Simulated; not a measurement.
## Molecular dynamics of Na7Te4O16

Input file:

```yaml
accuracy: low
crystal:
  lattice:
    - [5.329091735, 0.0, 0.0]
    - [0.0, 11.8251185887, 0.0]
    - [0.0, 0.0, 5.04071446]
  atoms:
    - { symbol: Na, position: [-0.04544553, 0.64875072, 0.80858629] }
    - { symbol: Na, position: [0.5739578, 0.8419551, 0.21110785] }
    - { symbol: Na, position: [-0.05365874, 0.40088455, 0.25435963] }
    - { symbol: Na, position: [0.5695377, 0.13773016, 0.82425159] }
    - { symbol: Na, position: [-0.00070325, 0.2309531, 0.81133256] }
    - { symbol: Na, position: [0.49216049, 0.32091242, 0.27405755] }
    - { symbol: Na, position: [0.01914407, 0.77550283, 0.31366992] }
    - { symbol: Te, position: [0.10689829, 0.91617356, 0.78968977] }
    - { symbol: Te, position: [0.46288982, 0.59812553, 0.26844445] }
    - { symbol: Te, position: [0.04625707, 0.06585815, 0.3009019] }
    - { symbol: Te, position: [0.51470369, 0.42812062, 0.78205103] }
    - { symbol: O, position: [0.28266224, 0.69419594, 0.0297801] }
    - { symbol: O, position: [0.34336188, 0.82337492, 0.6195632] }
    - { symbol: O, position: [0.88102509, 0.82219096, 0.94968953] }
    - { symbol: O, position: [0.64761548, 0.68051606, 0.49750986] }
    - { symbol: O, position: [0.79249611, 0.35049011, 0.91723245] }
    - { symbol: O, position: [0.80820158, 0.16656075, 0.47358739] }
    - { symbol: O, position: [0.25025875, 0.17187868, 0.15787824] }
    - { symbol: O, position: [0.29268273, 0.31088463, 0.67765975] }
    - { symbol: O, position: [0.28831232, 0.44577351, 0.06405302] }
    - { symbol: O, position: [0.24928043, 0.05010418, 0.61329904] }
    - { symbol: O, position: [0.89333038, 0.05304884, 0.96502389] }
    - { symbol: O, position: [0.65970039, 0.46391071, 0.48313086] }
    - { symbol: O, position: [0.19968222, 0.53288931, 0.46394224] }
    - { symbol: O, position: [0.29005322, 0.93911993, 0.12047735] }
    - { symbol: O, position: [0.87421024, 0.94582535, 0.48417595] }
    - { symbol: O, position: [0.70368281, 0.54301661, 0.98628195] }
basis:
  ecutwfc: 420.0
kpoints:
  mp_grid: { grid: [2, 1, 2] }
hamiltonian:
  xc: pbe
scf:
  occupations: { method: fermi_dirac, width: 0.05 }
  lower_state_search: "off"
md:
  timestep: 1
  n_steps: 340
  ensemble: nve
  temperature: 2400.0
  initial_velocities: maxwell_boltzmann
  seed: 34642
```

Launched with:

```bash
$ dft run input.yaml --threads 2 --pin off --max-ram 5120MiB --backend cpu --events-out ev --progress --plain --runs-dir out
```

It goes on from the last frame of an earlier run, with new velocities.

Output, in part (step lines):

```
md step     0: t =     0.00 fs  T =  2400.0 K  F+E_penalty+E_count = -47389.95031758 eV  E_kin = 8.065824 eV  conserved = -47381.88449365 eV  (16 SCF iters)
md step     1: t =     1.00 fs  T =  2346.7 K  F+E_penalty+E_count = -47389.77054973 eV  E_kin = 7.886605 eV  conserved = -47381.88394430 eV  (14 SCF iters)
md step     2: t =     2.00 fs  T =  2279.9 K  F+E_penalty+E_count = -47389.54541490 eV  E_kin = 7.662154 eV  conserved = -47381.88326092 eV  (14 SCF iters)
md step     3: t =     3.00 fs  T =  2202.6 K  F+E_penalty+E_count = -47389.28491574 eV  E_kin = 7.402411 eV  conserved = -47381.88250469 eV  (14 SCF iters)
md step     4: t =     4.00 fs  T =  2118.2 K  F+E_penalty+E_count = -47389.00040201 eV  E_kin = 7.118662 eV  conserved = -47381.88173999 eV  (15 SCF iters)
md step     5: t =     5.00 fs  T =  2030.1 K  F+E_penalty+E_count = -47388.70359832 eV  E_kin = 6.822567 eV  conserved = -47381.88103152 eV  (7 SCF iters)
md step     6: t =     6.00 fs  T =  1941.6 K  F+E_penalty+E_count = -47388.40565500 eV  E_kin = 6.525228 eV  conserved = -47381.88042656 eV  (7 SCF iters)
md step     7: t =     7.00 fs  T =  1855.7 K  F+E_penalty+E_count = -47388.11638633 eV  E_kin = 6.236439 eV  conserved = -47381.87994776 eV  (7 SCF iters)
[... lines left out ...]
md step   340: t =   340.00 fs  T =  1864.9 K  F+E_penalty+E_count = -47388.15024673 eV  E_kin = 6.267603 eV  conserved = -47381.88264362 eV  (15 SCF iters)
```

The steps, from the saved trajectory:

```
time (fs)  T (K)  potential energy less start (eV)  conserved less start (meV/atom)
      0.0   2400                             0.000                             0.00
     11.0   1578                             2.768                             0.20
     22.0   1651                             2.520                             0.15
     33.0   1957                             1.494                             0.16
     44.0   2450                            -0.167                             0.01
     55.0   2011                             1.312                             0.17
     66.0   2100                             1.010                             0.05
     77.0   2260                             0.473                             0.07
     88.0   1877                             1.763                             0.17
     99.0   2040                             1.212                             0.01
    110.0   1769                             2.127                             0.25
    121.0   2264                             0.457                             0.06
    132.0   1866                             1.801                             0.24
    143.0   2209                             0.641                            -0.05
    154.0   1739                             2.226                             0.23
    165.0   2170                             0.775                             0.05
    176.0   2182                             0.738                             0.17
    187.0   2280                             0.403                            -0.06
    198.0   2037                             1.219                             0.00
    209.0   1735                             2.241                             0.26
    220.0   2248                             0.509                            -0.02
    231.0   2073                             1.108                             0.29
    242.0   2311                             0.300                             0.04
    253.0   2068                             1.120                             0.17
    264.0   2522                            -0.412                             0.00
    275.0   2246                             0.521                             0.07
    286.0   1776                             2.106                             0.33
    297.0   2480                            -0.268                             0.02
    308.0   2200                             0.676                             0.17
    319.0   2105                             0.995                             0.17
    330.0   1875                             1.768                             0.11
```

The run went to its last step. The conserved energy stayed within 0.33 meV per atom of its start (net change 0.069 meV per atom), so the integration is sound. A run of 0.34 ps of so small a system gives no equilibrium averages. Limits of this set-up: coarse k mesh, odd electron count without spin, low accuracy level.

Mean squared displacements from the first frame to the last, about the centre of mass: Na 1.56 Å², Te 0.51 Å², O 0.93 Å².

Last frame:

```xyz
27
Lattice="5.3291 0.0000 0.0000 0.0000 11.8251 0.0000 0.0000 0.0000 5.0407" Properties=species:S:1:pos:R:3
Na 0.453 7.309 3.430
Na 2.076 9.805 2.855
Na 0.643 4.234 2.158
Na 2.764 1.321 2.755
Na 0.498 2.758 4.055
Na 3.359 3.668 1.509
Na -0.130 8.769 0.805
Te -0.648 10.957 3.918
Te 2.871 6.998 1.382
Te 0.233 0.846 1.418
Te 3.346 5.085 3.856
O 1.373 7.792 0.492
O 0.172 9.442 3.598
O 3.085 10.657 4.714
O 3.368 8.240 2.689
O 4.970 4.476 4.774
O 4.784 2.349 2.317
O 1.690 2.068 1.117
O 2.502 3.582 3.313
O 2.312 5.017 0.544
O 1.225 -0.037 2.733
O 4.399 1.184 4.856
O 4.280 5.942 2.337
O 1.857 6.126 3.305
O 0.671 11.074 0.530
O 3.998 11.317 2.253
O 4.188 6.835 5.124
```

Run time: 29 min on 2 threads of Arm Neoverse V1 (shared host), peak memory 0.88 GiB.
